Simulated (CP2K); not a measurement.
**BSiH3ClO (SMILES [SiH3]O[B]Cl): PM3**

What is the vertical ionisation energy of BSiH3ClO at PM3? 

The results are computed with CP2K 2026.2.

2 further runs of the same task are left out: 1 that didn't finish, 1 set aside as unsound or not needed.

## 1. The structure to begin with

The species is BSiH3ClO (7 atoms), meant as a doublet with charge 0. SMILES: `[SiH3]O[B]Cl`. The coordinates come from a PBE0-D4/def2-TZVP relaxation. This is one conformer, not always the lowest.

Bond lengths: Si1–O2 1.667 Å, O2–B3 1.324 Å, B3–Cl4 1.747 Å, Si1–H5 1.480 Å, Si1–H6 1.482 Å, Si1–H7 1.480 Å. Angles: Si1–O2–B3 133.9°, O2–B3–Cl4 123.5°, O2–Si1–H5 107.1°, O2–Si1–H6 109.9°, O2–Si1–H7 107.2°, H5–Si1–H6 110.9°, H5–Si1–H7 110.6°, H6–Si1–H7 110.9°.

## 2. Energy and gradient at PM3

molecule.xyz reads:

```xyz
7

Si    -0.573000     0.775400     0.374800
O      0.044900    -0.648400    -0.233600
B      1.256200    -1.042100    -0.596600
Cl     1.605000    -2.636800    -1.219100
H     -1.201300     0.456800     1.676100
H      0.515600     1.766600     0.541200
H     -1.586300     1.260400    -0.588400
```

qs.inp reads:

```
&GLOBAL
  PROJECT qs
  RUN_TYPE ENERGY_FORCE
  PRINT_LEVEL MEDIUM
&END

&FORCE_EVAL
  METHOD QUICKSTEP
  &DFT
    MULTIPLICITY 2
    UKS T
    &QS
      METHOD PM3
      EPS_DEFAULT 1.0E-10
      &SE
        &COULOMB
          CUTOFF [angstrom] 50
          RC_RANGE [angstrom] 0
        &END
        &EXCHANGE
          CUTOFF [angstrom] 50
          RC_RANGE [angstrom] 0
        &END
      &END
    &END
    &POISSON
      PERIODIC NONE
      POISSON_SOLVER ANALYTIC
    &END
    &SCF
      SCF_GUESS ATOMIC
      EPS_SCF 1.0E-06
      MAX_SCF 80
      ADDED_MOS 4
      &DIAGONALIZATION
        ALGORITHM STANDARD
      &END
      &MIXING
        METHOD DIRECT_P_MIXING
        ALPHA 0.4
      &END
    &END
    &PRINT
      &MOMENTS
        PERIODIC F
        REFERENCE COM
        MAX_MOMENT 1
      &END
      &MO ON
        ENERGIES T
        OCCUPATION_NUMBERS T
        NDIGITS 6
        &EACH
          QS_SCF 0
        &END
        ADD_LAST NUMERIC
      &END
      &HIRSHFELD OFF
      &END
    &END
  &END
  &SUBSYS
    &CELL
      ABC 11.2 12.4 10.9
      PERIODIC NONE
    &END
    &TOPOLOGY
      COORD_FILE_NAME molecule.xyz
      COORD_FILE_FORMAT XYZ
      &CENTER_COORDINATES
      &END
    &END
  &END
  &PRINT
    &FORCES ON
    &END
  &END
&END
```

Command:

```
$ OMP_NUM_THREADS=1 cp2k.psmp -i qs.inp -o qs.out
```

Output:

```text
CP2K| version string:                                       CP2K version 2026.2
[...]
 GLOBAL| Method name                                                        CP2K
[...]
 GLOBAL| Run type                                                   ENERGY_FORCE
[...]
                             - Atoms:                                          7
[...]
                             - Spherical basis functions:                     19
[...]
 Number of electrons:                                                         12
[...]
     1 P_Mix/Diag. 0.40E+00    0.0     0.47172914       -25.0066431393 -2.50E+01
[...]
    30 DIIS/Diag.  0.28E-06    0.0     0.00000080       -28.9857685710 -2.77E-12
  *** SCF run converged in    30 steps ***
  Core-core repulsion energy [eV]:                           1062.30881532449052
  Core Hamiltonian energy [eV]:                             -1226.23290865618424
  Two-electron integral energy [eV]:                        -1249.63756326045336
  Electronic energy [eV]:                                   -1851.05169028641126
  Total energy [eV]:                                         -788.74287496192051
  Atomic reference energy [eV]:                               784.85782476744771
  Heat of formation [kcal/mol]:                               -89.59139293727827
[...]
 SE_DIPOLE| Moment [Debye]          1.12438003      -3.85994757      -1.55477621
 SE_DIPOLE| Derivative [a.u.]       0.00000000       0.00000000       0.00000000
 ENERGY| Total FORCE_EVAL ( QS ) energy [hartree]            -28.985768570969608
 FORCES| Atomic forces [hartree/bohr]
 FORCES|   Atom     x               y               z               |f|
 FORCES|      1  4.49248540E-03  5.99625528E-03  1.27824922E-03   7.60075151E-03
 FORCES|      2  3.13729813E-02 -2.90397153E-02 -1.59538556E-02   4.56299740E-02
 FORCES|      3 -2.83754103E-02 -1.08468933E-02  1.44954417E-03   3.04125004E-02
 FORCES|      4 -2.12591958E-03  2.31413669E-02  8.49955677E-03   2.47443905E-02
 FORCES|      5 -2.78764456E-03  1.13237540E-03  5.13198193E-03   5.94898939E-03
 FORCES|      6  1.44872698E-03  5.88436476E-03  1.83805535E-03   6.33269342E-03
 FORCES|      7 -4.02521931E-03  3.73224639E-03 -2.24353189E-03   5.93004966E-03
 FORCES| Sum     4.16333634E-16  5.82867088E-16  9.71445147E-17
 FORCES| Total atomic force                                       7.22844931E-16
[...]
```

It took 0.99 s on 1 thread of Intel Xeon Platinum 8488C (Sapphire Rapids), shared host; peak memory 0.19 GiB.

## 3. The singlet cation, same level

molecule.xyz is that of step 2.

gas.inp reads:

```
&GLOBAL
    PROJECT_NAME gas
    RUN_TYPE ENERGY_FORCE
    PRINT_LEVEL MEDIUM
&END GLOBAL

&FORCE_EVAL
    METHOD QS
    &DFT
        CHARGE 1
        ! Quickstep
        &QS
            METHOD PM3
            EPS_DEFAULT 1.0E-10
            &SE
                &COULOMB
                    CUTOFF [angstrom] 50
                    RC_RANGE [angstrom] 0
                &END COULOMB
                &EXCHANGE
                    CUTOFF [angstrom] 50
                    RC_RANGE [angstrom] 0
                &END EXCHANGE
            &END SE
        &END QS
        ! cluster boundary conditions
        &POISSON
            PERIODIC NONE
            POISSON_SOLVER ANALYTIC
        &END POISSON
        &SCF
            SCF_GUESS ATOMIC
            EPS_SCF 1.0E-06
            MAX_SCF 80
            ADDED_MOS 4
            &DIAGONALIZATION
                ALGORITHM STANDARD
            &END DIAGONALIZATION
            &MIXING
                METHOD DIRECT_P_MIXING
                ALPHA 0.4
            &END MIXING
        &END SCF
        &PRINT
            &MOMENTS
                PERIODIC F
                REFERENCE COM
                MAX_MOMENT 1
            &END MOMENTS
            &MO ON
                ENERGIES T
                OCCUPATION_NUMBERS T
                NDIGITS 6
                &EACH
                    QS_SCF 0
                &END EACH
                ADD_LAST NUMERIC
            &END MO
            &HIRSHFELD OFF
            &END HIRSHFELD
        &END PRINT
    &END DFT
    &SUBSYS
        ! vacuum box
        &CELL
            ABC 11.2 12.4 10.9
            PERIODIC NONE
        &END CELL
        &TOPOLOGY
            COORD_FILE_NAME molecule.xyz
            COORD_FILE_FORMAT XYZ
            &CENTER_COORDINATES
            &END CENTER_COORDINATES
        &END TOPOLOGY
    &END SUBSYS
    &PRINT
        &FORCES ON
        &END FORCES
    &END PRINT
&END FORCE_EVAL
```

Command:

```
$ OMP_NUM_THREADS=1 cp2k.psmp -i gas.inp > gas.out 2>&1
```

Output:

```text
CP2K| version string:                                       CP2K version 2026.2
[...]
 GLOBAL| Method name                                                        CP2K
[...]
 GLOBAL| Run type                                                   ENERGY_FORCE
[...]
                             - Atoms:                                          7
[...]
                             - Spherical basis functions:                     19
[...]
 Number of electrons:                                                         22
[...]
     1 P_Mix/Diag. 0.40E+00    0.0     0.69925878       -24.5130006944 -2.45E+01
[...]
    20 DIIS/Diag.  0.23E-06    0.0     0.00000026       -28.6983930299 -2.03E-12
  *** SCF run converged in    20 steps ***
  Core-core repulsion energy [eV]:                           1062.30881532449052
  Core Hamiltonian energy [eV]:                             -1190.70076262258453
  Two-electron integral energy [eV]:                        -1305.06208300819276
  Electronic energy [eV]:                                   -1843.23180412668103
  Total energy [eV]:                                         -780.92298880219028
  Atomic reference energy [eV]:                               784.85782476744771
  Heat of formation [kcal/mol]:                                90.73948017676622
[...]
 SE_DIPOLE| Moment [Debye]         -1.98426916      -3.46027813      -0.83923102
 SE_DIPOLE| Derivative [a.u.]       0.00000000       0.00000000       0.00000000
 ENERGY| Total FORCE_EVAL ( QS ) energy [hartree]            -28.698393029873316
 FORCES| Atomic forces [hartree/bohr]
 FORCES|   Atom     x               y               z               |f|
 FORCES|      1 -1.72943897E-02  2.78713747E-02  1.29338195E-02   3.52589440E-02
 FORCES|      2  9.76217860E-02 -3.05625770E-02 -2.88197613E-02   1.06276351E-01
 FORCES|      3 -8.85965367E-02 -3.54973302E-02  4.08200390E-03   9.55304638E-02
 FORCES|      4  7.57431387E-03  3.85861850E-02  1.20866945E-02   4.11382072E-02
 FORCES|      5 -8.94973213E-04 -8.51760300E-04  3.12189625E-03   3.35748549E-03
 FORCES|      6  3.40502113E-03 -6.34820409E-04 -8.20715851E-04   3.55959834E-03
 FORCES|      7 -1.81522135E-03  1.08892819E-03 -2.58393706E-03   3.34028799E-03
 FORCES| Sum     2.35922393E-16 -1.24900090E-16 -1.80411242E-16
 FORCES| Total atomic force                                       3.22191906E-16
[...]
```

Run time: 0.99 s. Hardware: 1 thread of Intel Xeon Platinum 8488C (Sapphire Rapids), shared host; peak memory 0.19 GiB.

## 4. Summary of results

Level: PM3.

| quantity | value |
| --- | --- |
| doublet BSiH3ClO: total energy | -28.98577 Eh |
| doublet BSiH3ClO: dipole moment | 4.31 D |
| doublet BSiH3ClO: HOMO energy (highest over α and β) | -8.46 eV |
| doublet BSiH3ClO: LUMO energy (lowest over α and β) | -0.59 eV |
| doublet BSiH3ClO: heat of formation at this unrelaxed shape | -89.6 kcal/mol |
| doublet BSiH3ClO: largest force on an atom | 2.346 eV/Å |
| singlet cation: total energy | -28.69839 Eh |
| singlet cation: HOMO energy | -15.24 eV |
| singlet cation: LUMO energy | -7.09 eV |
| singlet cation: HOMO–LUMO gap | 8.15 eV |
| singlet cation: heat of formation at this unrelaxed shape | 90.7 kcal/mol |
| singlet cation: largest force on an atom | 5.465 eV/Å |
| vertical ionisation energy (to the singlet cation) | 7.820 eV |

Removing an electron at fixed nuclei costs 7.82 eV (755 kJ/mol). The largest force (doublet BSiH3ClO) is 2.35 eV/Å: the shape isn't a stationary point for this species at this level. Only the singlet of the ionised species was computed; a triplet could lie lower.
